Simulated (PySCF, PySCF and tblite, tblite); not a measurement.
**(Me)3Ti-NH-SiH3 (C₃H₁₃NSiTi): a path driven as rotation about a bond, and NMR exchange**

Aim: the barrier and rate of rotation about a bond in (Me)3Ti-NH-SiH3 (C₃H₁₃NSiTi), and what it does to NMR lines.

Programs: PySCF 2.14.0 with density-fitted response routines of our own, and tblite 0.8.0. All values are computed, except where a source is named. Atoms count from 0 throughout.

### Step 1. The molecule as given

19 atoms, charge 0, multiplicity 1; geometry from: force field or distance geometry start.

Bonds of the start (Å): C1–H6 1.10, C1–H7 1.12, C1–H8 1.09, C2–H10 1.11, C2–H11 1.10, C2–H9 1.10, C3–H12 1.12, C3–H13 1.10, C3–H14 1.11, N4–H15 1.03, N4–Si5 1.71, Si5–H16 1.48, Si5–H17 1.50, Si5–H18 1.48, Ti0–C1 2.06, Ti0–C2 2.08, Ti0–C3 2.08, Ti0–N4 1.89.

### Step 2. GFN2-xTB relaxation, start minimum

Job settings and geometry (Å):

```
{"job": {"xc": "GFN2-xTB", "basis": "xTB", "kind": "relax"}, "charge": 0, "multiplicity": 1}
Ti     0.095400     0.181200     0.361900
C      2.128200    -0.075400     0.120300
C     -0.661200    -1.494700     1.331000
C     -0.158700     1.790300     1.651500
N     -0.821200     0.600600    -1.235300
Si    -0.926500    -0.466400    -2.572800
H      2.348500    -1.085000    -0.265200
H      2.689300     0.040800     1.082600
H      2.549100     0.646000    -0.586500
H     -0.541600    -2.389000     0.705700
H     -1.752500    -1.384700     1.525500
H     -0.172100    -1.679800     2.293800
H      0.267000     1.557500     2.656100
H      0.347900     2.684300     1.272300
H     -1.226300     2.033000     1.809000
H     -1.385700     1.454600    -1.291900
H     -0.622200     0.205500    -3.851100
H      0.090900    -1.525600    -2.286800
H     -2.258100    -1.084000    -2.727500
```

Run with:

```
OMP_NUM_THREADS=1 python ens_run.py task.json out
```

One launch serves the whole session.

The log of the run:

```text
step      E/eV     max force
  0    -524.77945    0.608
  1    -524.79369    0.137
  2    -524.79466    0.067
  3    -524.79492    0.036
  4    -524.79511    0.026
  5    -524.79517    0.020
  6    -524.79521    0.015
  7    -524.79524    0.012
  8    -524.79526    0.012
  9    -524.79527    0.010
 10    -524.79529    0.011
 11    -524.79530    0.013
 12    -524.79532    0.012
 13    -524.79534    0.009
 14    -524.79534    0.004
 15    -524.79535    0.004
 16    -524.79535    0.005
 17    -524.79536    0.007
 18    -524.79536    0.006
 19    -524.79537    0.005
 20    -524.79537    0.005
 21    -524.79537    0.008
 22    -524.79538    0.010
 23    -524.79539    0.009
 24    -524.79539    0.008
 25    -524.79540    0.007
 26    -524.79541    0.011
 27    -524.79542    0.013
 28    -524.79543    0.015
 29    -524.79545    0.012
 30    -524.79546    0.014
 31    -524.79547    0.009
 32    -524.79548    0.008
 33    -524.79548    0.008
 34    -524.79549    0.008
 35    -524.79550    0.009
 36    -524.79550    0.010
 37    -524.79551    0.008
 38    -524.79552    0.005
 39    -524.79552    0.005
 40    -524.79552    0.005
 41    -524.79553    0.007
 42    -524.79553    0.007
 43    -524.79554    0.007
 44    -524.79555    0.009
 45    -524.79556    0.009
 46    -524.79557    0.010
 47    -524.79558    0.009
 48    -524.79559    0.008
 49    -524.79560    0.007
 50    -524.79561    0.008
 51    -524.79562    0.014
 52    -524.79564    0.016
 53    -524.79567    0.015
 54    -524.79570    0.012
 55    -524.79572    0.013
 56    -524.79575    0.011
 57    -524.79576    0.008
 58    -524.79577    0.006
 59    -524.79577    0.003
 60    -524.79577    0.004
 61    -524.79578    0.004
 62    -524.79578    0.004
 63    -524.79578    0.004
 64    -524.79578    0.004
 65    -524.79579    0.004
 66    -524.79579    0.004
 67    -524.79579    0.002
```

Relaxing gained 0.016 eV and moved the atoms by 0.04 Å on average (rms).

### Step 3. Relaxed scan, rotation

Job settings and geometry (Å):

```
{"job": {"xc": "GFN2-xTB", "basis": "xTB", "coordinate": [["t", [1, 0, 4, 5], 0.16666666666666666], ["t", [1, 0, 4, 15], 0.16666666666666666], ["t", [2, 0, 4, 5], 0.16666666666666666], ["t", [2, 0, 4, 15], 0.16666666666666666], ["t", [3, 0, 4, 5], 0.16666666666666666], ["t", [3, 0, 4, 15], 0.16666666666666666]], "kind": "drive"}, "charge": 0, "multiplicity": 1}
Ti     0.090110     0.184699     0.363001
C      2.137588    -0.074754     0.132029
C     -0.663938    -1.491181     1.329285
C     -0.164172     1.780038     1.663030
N     -0.812397     0.602853    -1.245181
Si    -0.931186    -0.467653    -2.569379
H      2.354635    -1.077737    -0.270901
H      2.684434     0.029790     1.083536
H      2.551141     0.663274    -0.574825
H     -0.525471    -2.389476     0.706496
H     -1.744080    -1.386583     1.524700
H     -0.164775    -1.671809     2.296148
H      0.326965     1.581877     2.626161
H      0.269786     2.704521     1.249830
H     -1.230926     1.967893     1.864272
H     -1.350696     1.468760    -1.318372
H     -0.574885     0.176565    -3.850885
H      0.027784    -1.563576    -2.258238
H     -2.289741    -1.028250    -2.758168
```

The log of the run:

```text
point  coordinate     E/eV
  0    -15.400     -524.78708
  1     -0.300     -524.78664
  2     14.700     -524.78323
  3     29.600     -524.77187
  4     44.800     -524.77860
  5     59.700     -524.78279
  6     74.800     -524.79157
  7     89.700     -524.79179
  8    104.700     -524.78574
  9    119.700     -524.78112
 10    134.700     -524.77948
 11    149.700     -524.77878
```

The highest point is number 3, 0.4 kcal/mol above the first.

### Step 4. Nudged elastic band, leg 1

The job, as its differences from that of step 3:

```diff
@@ -1,2 +1,2 @@
-{"job": {"xc": "GFN2-xTB", "basis": "xTB", "coordinate": [["t", [1, 0, 4, 5], 0.16666666666666666], ["t", [1, 0, 4, 15], 0.16666666666666666], ["t", [2, 0, 4, 5], 0.16666666666666666], ["t", [2, 0, 4, 15], 0.16666666666666666], ["t", [3, 0, 4, 5], 0.16666666666666666], ["t", [3, 0, 4, 15], 0.16666666666666666]], "kind": "drive"}, "charge": 0, "multiplicity": 1}
+{"job": {"xc": "GFN2-xTB", "basis": "xTB", "kind": "neb"}, "charge": 0, "multiplicity": 1}
 Ti     0.090110     0.184699     0.363001
```

The log of the run:

```text
image   E - E0 / eV
  0       0.0000
  1       0.0132
  2       0.0123
  3       0.0059
  4       0.0153
  5       0.0123
  6      -0.0004
```

The highest point is number 4, 0.4 kcal/mol above the first.

### Step 5. Saddle search, leg 1

Job settings and geometry (Å):

```
{"job": {"xc": "GFN2-xTB", "basis": "xTB", "kind": "saddle"}, "charge": 0, "multiplicity": 1}
Ti     0.295662    -0.035260     0.286982
C      2.323092     0.352192     0.506713
C     -0.138415    -1.800643     1.292262
C     -0.676052     1.492850     1.297912
N     -0.053349    -0.275614    -1.553187
Si    -1.483374     0.113601    -2.400632
H      2.941528    -0.464109     0.100887
H      2.582813     0.469588     1.569227
H      2.607180     1.281358    -0.014039
H      0.295455    -2.671966     0.774783
H     -1.228541    -1.956258     1.350378
H      0.257179    -1.791680     2.320887
H     -0.352030     1.572782     2.348356
H     -0.483156     2.464565     0.813316
H     -1.765988     1.331041     1.296727
H      0.639285    -0.807448    -2.085264
H     -1.221641     0.934684    -3.602161
H     -2.222294    -1.080159    -2.870582
H     -2.317352     0.870475    -1.432565
```

The log of the run:

```text
step      E/eV     max force
  0    -524.78047   0.0182
  1    -524.78195   0.1241
  2    -524.78127   0.0301
  3    -524.78201   0.0213
  4    -524.78307   0.0375
  5    -524.78325   0.0922
  6    -524.78328   0.0212
  7    -524.78332   0.0181
  8    -524.78340   0.0218
  9    -524.78322   0.0504
 10    -524.78355   0.0229
 11    -524.78354   0.0095
 12    -524.78356   0.0070
 13    -524.78367   0.0132
 14    -524.78348   0.0218
 15    -524.78385   0.0098
 16    -524.78359   0.0159
 17    -524.78323   0.0341
 18    -524.78275   0.0335
 19    -524.78282   0.0224
 20    -524.78268   0.0709
 21    -524.78281   0.0086
 22    -524.78244   0.0100
 23    -524.78199   0.0309
 24    -524.78234   0.0102
 25    -524.78242   0.0149
 26    -524.78228   0.0064
 27    -524.78198   0.0070
 28    -524.78183   0.0119
 29    -524.78165   0.0132
 30    -524.78138   0.0130
 31    -524.78115   0.0114
 32    -524.78071   0.0317
 33    -524.78098   0.0040
 34    -524.78079   0.0098
 35    -524.78063   0.0140
 36    -524.78044   0.0054
 37    -524.78025   0.0181
 38    -524.78006   0.0249
 39    -524.77989   0.0308
 40    -524.77988   0.0164
 41    -524.77976   0.0230
 42    -524.77956   0.0318
 43    -524.77961   0.0624
 44    -524.77968   0.0047
 45    -524.77972   0.0082
 46    -524.77981   0.0067
 47    -524.77998   0.0226
 48    -524.77987   0.0037
lowest wavenumbers (cm-1): -37.8 -12.7 56.4 81.2 109.4 120.1
```

It was not shown to link both ends.

### Step 6. Saddle search, leg 1

Job settings and geometry (Å):

```
{"job": {"xc": "GFN2-xTB", "basis": "xTB", "kind": "saddle"}, "charge": 0, "multiplicity": 1}
Ti     0.211610     0.176369     0.316200
C      2.284597     0.077725     0.336802
C     -0.483683    -1.579041     1.166132
C     -0.388570     1.712965     1.575058
N     -0.298633     0.556670    -1.454320
Si    -1.287970    -0.459851    -2.405987
H      2.630103    -0.842298    -0.163180
H      2.684131     0.075569     1.362687
H      2.728740     0.934353    -0.195485
H     -0.177538    -2.449285     0.564324
H     -1.585542    -1.573532     1.206101
H     -0.109025    -1.730745     2.191710
H     -0.067169     1.506909     2.608073
H      0.048227     2.681087     1.281847
H     -1.484654     1.829509     1.582760
H      0.047241     1.410253    -1.892790
H     -1.273565    -0.047825    -3.819468
H     -0.777476    -1.852311    -2.313119
H     -2.700825    -0.426520    -1.947344
```

The log of the run:

```text
step      E/eV     max force
  0    -524.77187   0.0390
  1    -524.77718   0.2133
  2    -524.77470   0.0579
  3    -524.77621   0.0604
  4    -524.77718   0.0500
  5    -524.77794   0.0638
  6    -524.77888   0.0325
  7    -524.77880   0.0753
  8    -524.77915   0.0173
  9    -524.77907   0.0238
 10    -524.77857   0.0335
 11    -524.77821   0.0217
 12    -524.77763   0.0735
 13    -524.77799   0.0180
 14    -524.77772   0.0344
 15    -524.77747   0.0335
 16    -524.77724   0.0767
 17    -524.77742   0.0160
 18    -524.77734   0.0490
 19    -524.77741   0.0136
 20    -524.77739   0.0145
 21    -524.77739   0.0102
 22    -524.77741   0.0057
 23    -524.77743   0.0093
 24    -524.77745   0.0064
 25    -524.77748   0.0114
 26    -524.77751   0.0059
 27    -524.77753   0.0077
 28    -524.77755   0.0054
 29    -524.77756   0.0046
 30    -524.77757   0.0036
lowest wavenumbers (cm-1): -145.7 14.7 51.7 81.0 95.0 96.4
```

Point group C1; 1 imaginary mode, 146i cm⁻¹, carried by H15, H17, H18, H16. Steps downhill from it reached both ends.

### Step 7. Shieldings, start: B3LYP/pcSseg-2+pcSseg-1

Job settings and geometry (Å):

```
{"job": {"kind": "nmr", "xc": "B3LYP", "basis": {"default": "pcSseg-1", "Ti": "pcSseg-2"}, "pop": false}, "charge": 0, "multiplicity": 1}
Ti     0.090110     0.184699     0.363001
C      2.137588    -0.074754     0.132029
C     -0.663938    -1.491181     1.329285
C     -0.164172     1.780038     1.663030
N     -0.812397     0.602853    -1.245181
Si    -0.931186    -0.467653    -2.569379
H      2.354635    -1.077737    -0.270901
H      2.684434     0.029790     1.083536
H      2.551141     0.663274    -0.574825
H     -0.525471    -2.389476     0.706496
H     -1.744080    -1.386583     1.524700
H     -0.164775    -1.671809     2.296148
H      0.326965     1.581877     2.626161
H      0.269786     2.704521     1.249830
H     -1.230926     1.967893     1.864272
H     -1.350696     1.468760    -1.318372
H     -0.574885     0.176565    -3.850885
H      0.027784    -1.563576    -2.258238
H     -2.289741    -1.028250    -2.758168
```

The log of the run:

```text
coarse grid: 66664 points
cycle   1  E = -1315.6710478844  dE = -4.398e-02  |g| = 1.053e+00  |ddm| = 3.858e+00
cycle   2  E = -1312.8668401360  dE =  2.804e+00  |g| = 4.466e+00  |ddm| = 2.175e+00
cycle   3  E = -1315.7859635192  dE = -2.919e+00  |g| = 7.165e-01  |ddm| = 1.746e+00
cycle   4  E = -1315.9022154387  dE = -1.163e-01  |g| = 2.954e-01  |ddm| = 9.109e-01
cycle   5  E = -1315.9187861734  dE = -1.657e-02  |g| = 7.782e-02  |ddm| = 2.141e-01
cycle   6  E = -1315.9202152691  dE = -1.429e-03  |g| = 9.941e-03  |ddm| = 5.844e-02
cycle   7  E = -1315.9202317745  dE = -1.651e-05  |g| = 3.295e-03  |ddm| = 8.168e-03
cycle   8  E = -1315.9202347041  dE = -2.930e-06  |g| = 9.194e-04  |ddm| = 3.688e-03
final grid: 139632 points
cycle   9  E = -1315.9202044226  dE =  7.986e-07  |g| = 2.313e-03  |ddm| = 3.502e-03
cycle  10  E = -1315.9201960619  dE =  8.361e-06  |g| = 6.779e-03  |ddm| = 5.303e-03
cycle  11  E = -1315.9202054477  dE = -9.386e-06  |g| = 7.802e-04  |ddm| = 3.966e-03
cycle  12  E = -1315.9202055890  dE = -1.414e-07  |g| = 5.999e-05  |ddm| = 5.460e-04
cycle  13  E = -1315.9202055898  dE = -7.892e-10  |g| = 2.444e-05  |ddm| = 6.646e-05
converged SCF energy = -1315.9202055898

GIAO shielding tensors (ppm)
atom      isotropic    diamagn.    paramagn.     s11        s22        s33       span
  0 Ti   -1937.952    1608.242   -3546.194  -2500.652  -1661.608  -1651.596    849.055
  1 C      118.476     254.974    -136.498     73.830    107.215    174.382    100.551
  2 C      119.563     254.868    -135.305     79.934    104.768    173.988     94.055
  3 C      112.727     254.700    -141.974     76.600     84.674    176.905    100.305
  4 N       45.664     327.347    -281.683   -219.391    120.543    235.840    455.232
  5 Si     412.017     879.860    -467.842    354.722    417.487    463.843    109.121
  6 H       30.518      31.932      -1.414     23.295     33.007     35.251     11.956
  7 H       29.269      31.051      -1.782     21.834     32.924     33.048     11.215
  8 H       29.858      31.473      -1.615     23.221     32.328     34.025     10.804
  9 H       30.399      32.060      -1.661     23.421     32.916     34.861     11.440
 10 H       30.123      31.437      -1.313     23.369     32.596     34.405     11.036
 11 H       29.245      31.137      -1.892     21.673     32.840     33.222     11.549
 12 H       29.250      31.023      -1.774     21.728     32.893     33.129     11.401
 13 H       30.174      31.260      -1.086     23.646     32.134     34.744     11.098
 14 H       30.137      31.338      -1.201     23.674     32.152     34.585     10.910
 15 H       24.588      32.781      -8.192     17.052     26.663     30.050     12.999
 16 H       26.827      28.713      -1.886     24.264     25.774     30.443      6.178
 17 H       26.496      30.987      -4.491     21.167     26.752     31.569     10.402
 18 H       26.746      29.019      -2.274     24.013     25.572     30.652      6.639
```

Run time: 40 s. Hardware: 1 thread of Arm Neoverse V1, shared host; peak memory 1.1 GiB.

In short: HOMO -7.15 eV, LUMO -1.87 eV; dipole 1.01 D.

### Step 8. Shieldings, saddle of leg 1: B3LYP/pcSseg-2+pcSseg-1

Job settings and geometry (Å):

```
{"job": {"kind": "nmr", "xc": "B3LYP", "basis": {"default": "pcSseg-1", "Ti": "pcSseg-2"}, "pop": false}, "charge": 0, "multiplicity": 1}
Ti     0.292606     0.131305     0.279359
C      2.358341     0.107487     0.463010
C     -0.405402    -1.625702     1.126789
C     -0.454863     1.691507     1.428090
N     -0.137506     0.434762    -1.529260
Si    -1.409626    -0.385026    -2.323126
H      2.805661    -0.680313    -0.165204
H      2.656176    -0.083825     1.505056
H      2.802736     1.069557     0.161892
H     -0.036985    -2.497304     0.561283
H     -1.506583    -1.649345     1.094938
H     -0.095423    -1.750219     2.177341
H     -0.179167     1.574248     2.488730
H     -0.070109     2.667540     1.090120
H     -1.555205     1.726852     1.367532
H      0.324970     1.184799    -2.043192
H     -1.567452     0.101799    -3.703853
H     -1.123395    -1.842590    -2.371587
H     -2.698776    -0.175531    -1.607919
```

The log of the run:

```text
coarse grid: 66664 points
cycle   1  E = -1315.6705182956  dE = -3.812e-02  |g| = 1.048e+00  |ddm| = 3.860e+00
cycle   2  E = -1313.0341010675  dE =  2.636e+00  |g| = 4.337e+00  |ddm| = 2.138e+00
cycle   3  E = -1315.7852626987  dE = -2.751e+00  |g| = 7.106e-01  |ddm| = 1.709e+00
cycle   4  E = -1315.8996966891  dE = -1.144e-01  |g| = 2.906e-01  |ddm| = 8.964e-01
cycle   5  E = -1315.9157751369  dE = -1.608e-02  |g| = 7.411e-02  |ddm| = 2.094e-01
cycle   6  E = -1315.9170739568  dE = -1.299e-03  |g| = 9.250e-03  |ddm| = 5.675e-02
cycle   7  E = -1315.9170885032  dE = -1.455e-05  |g| = 3.155e-03  |ddm| = 8.263e-03
cycle   8  E = -1315.9170912434  dE = -2.740e-06  |g| = 8.083e-04  |ddm| = 3.575e-03
final grid: 139632 points
cycle   9  E = -1315.9170693073  dE =  6.216e-07  |g| = 2.076e-03  |ddm| = 2.908e-03
cycle  10  E = -1315.9170624215  dE =  6.886e-06  |g| = 6.177e-03  |ddm| = 4.680e-03
cycle  11  E = -1315.9170701189  dE = -7.697e-06  |g| = 6.625e-04  |ddm| = 3.550e-03
cycle  12  E = -1315.9170702196  dE = -1.007e-07  |g| = 5.708e-05  |ddm| = 4.601e-04
cycle  13  E = -1315.9170702203  dE = -6.994e-10  |g| = 2.004e-05  |ddm| = 6.102e-05
converged SCF energy = -1315.9170702203

GIAO shielding tensors (ppm)
atom      isotropic    diamagn.    paramagn.     s11        s22        s33       span
  0 Ti   -1940.352    1608.631   -3548.984  -2477.726  -1712.168  -1631.162    846.564
  1 C      117.322     254.033    -136.710     77.742     98.310    175.915     98.174
  2 C      112.818     255.850    -143.032     81.600     82.344    174.510     92.910
  3 C      120.480     254.106    -133.626     77.205    109.470    174.765     97.561
  4 N       47.133     327.154    -280.021   -226.753    108.155    259.996    486.748
  5 Si     404.955     879.888    -474.933    368.029    384.694    462.141     94.111
  6 H       30.173      31.218      -1.046     23.693     32.445     34.380     10.688
  7 H       29.496      30.953      -1.457     21.952     33.114     33.422     11.469
  8 H       30.377      31.049      -0.672     23.969     32.621     34.540     10.570
  9 H       29.962      32.117      -2.154     22.561     32.383     34.943     12.382
 10 H       30.001      32.393      -2.392     22.499     32.489     35.017     12.518
 11 H       28.833      31.376      -2.543     21.450     32.165     32.884     11.434
 12 H       29.551      31.032      -1.481     22.029     33.201     33.424     11.395
 13 H       30.304      31.111      -0.807     23.874     32.749     34.288     10.413
 14 H       30.397      31.654      -1.257     23.626     32.924     34.642     11.017
 15 H       24.070      33.120      -9.049     16.572     25.763     29.876     13.304
 16 H       26.998      28.439      -1.441     25.182     26.208     29.602      4.420
 17 H       26.434      29.874      -3.440     23.054     25.803     30.446      7.393
 18 H       26.386      29.953      -3.567     22.745     25.778     30.636      7.891
```

Wall time 52 s (1 thread of Arm Neoverse V1, shared host); peak memory 1.1 GiB.

In short: HOMO -7.23 eV, LUMO -1.98 eV; dipole 0.91 D.

The fields below are evaluated on a grid from the run's orbitals.

Frontier orbitals at B3LYP/pcSseg-2+pcSseg-1, with the share of their density that lies nearest to each atom:

```
orbital  energy (eV)                     lies on
   HOMO        -7.23  C3 25 %; N4 22 %; Ti0 17 %
   LUMO        -1.98                    Ti0 77 %
```

ELF in a plane through or near 4 of the atoms.

Ten even steps from '0' (0.00) to '9' (1.00):
```
0000000000000000000000000000
0000000000000000000000000000
0000000000000000000000000000
0000000000110110000000000000
0000000006984321000000000000
0000000039998565200000000000
0000000039998288500000000000
0000000003776587300000000000
0000000000025652002564000000
0000000000000000009999400000
0000000255453100019999600000
0000001799778610008999400000
0000000578354610002785000000
0000000014986300000000000000
0000000016998200000000000000
0000000017998200000000000000
0000000001552000000000000000
0000000000000000000000000000
0000000000000000000000000000
0000000000000000000000000000
```
The map spans 12.8 Å across and 10.3 Å up, centred on the molecule. Atoms in the plane (x, y in Å): C3 (-1.2, -1.4), H11 (-1.3, 2.2), H13 (-1.3, -2.4), H18 (2.9, -0.3).

log10 of the density (e/Å³) in the same plane.

Ten even steps from ' ' (-4.0) to '@' (1.2):
```
                                                        
                        ......                          
                    ..::::::::::..                      
                ..::--========--::::                    
              ..::==++****++++++==--....                
              ::--++##########**++--::::......          
              ::--++##%%%%%%##**++==::::::::....        
              ..--==****######**++==--------::..        
            ..::----++++******++======++++==--::..      
            ..----==++++++++++======********==--::..    
            ::--++++********++====++**##%%**==--::..    
          ..--==****######**++======********==--::..    
          ..--==**##%%@@%%**++========++++==--::..      
            ::--++**##%%##**==--------------::....      
            ::--==++####**++==--::::::::::::....        
            ..::--==****++==--::..                      
              ..::--====--::..                          
                  ....::....                            
                                                        
                                                        
```
The map spans 12.8 Å across and 10.3 Å up, centred on the molecule. Atoms in the plane (x, y in Å): C3 (-1.2, -1.4), H11 (-1.3, 2.2), H13 (-1.3, -2.4), H18 (2.9, -0.3).

On the surface of density 0.002 e/bohr³ the electrostatic potential runs from -0.41 to 1.54 V.

(Continued in part 2 of 2.)
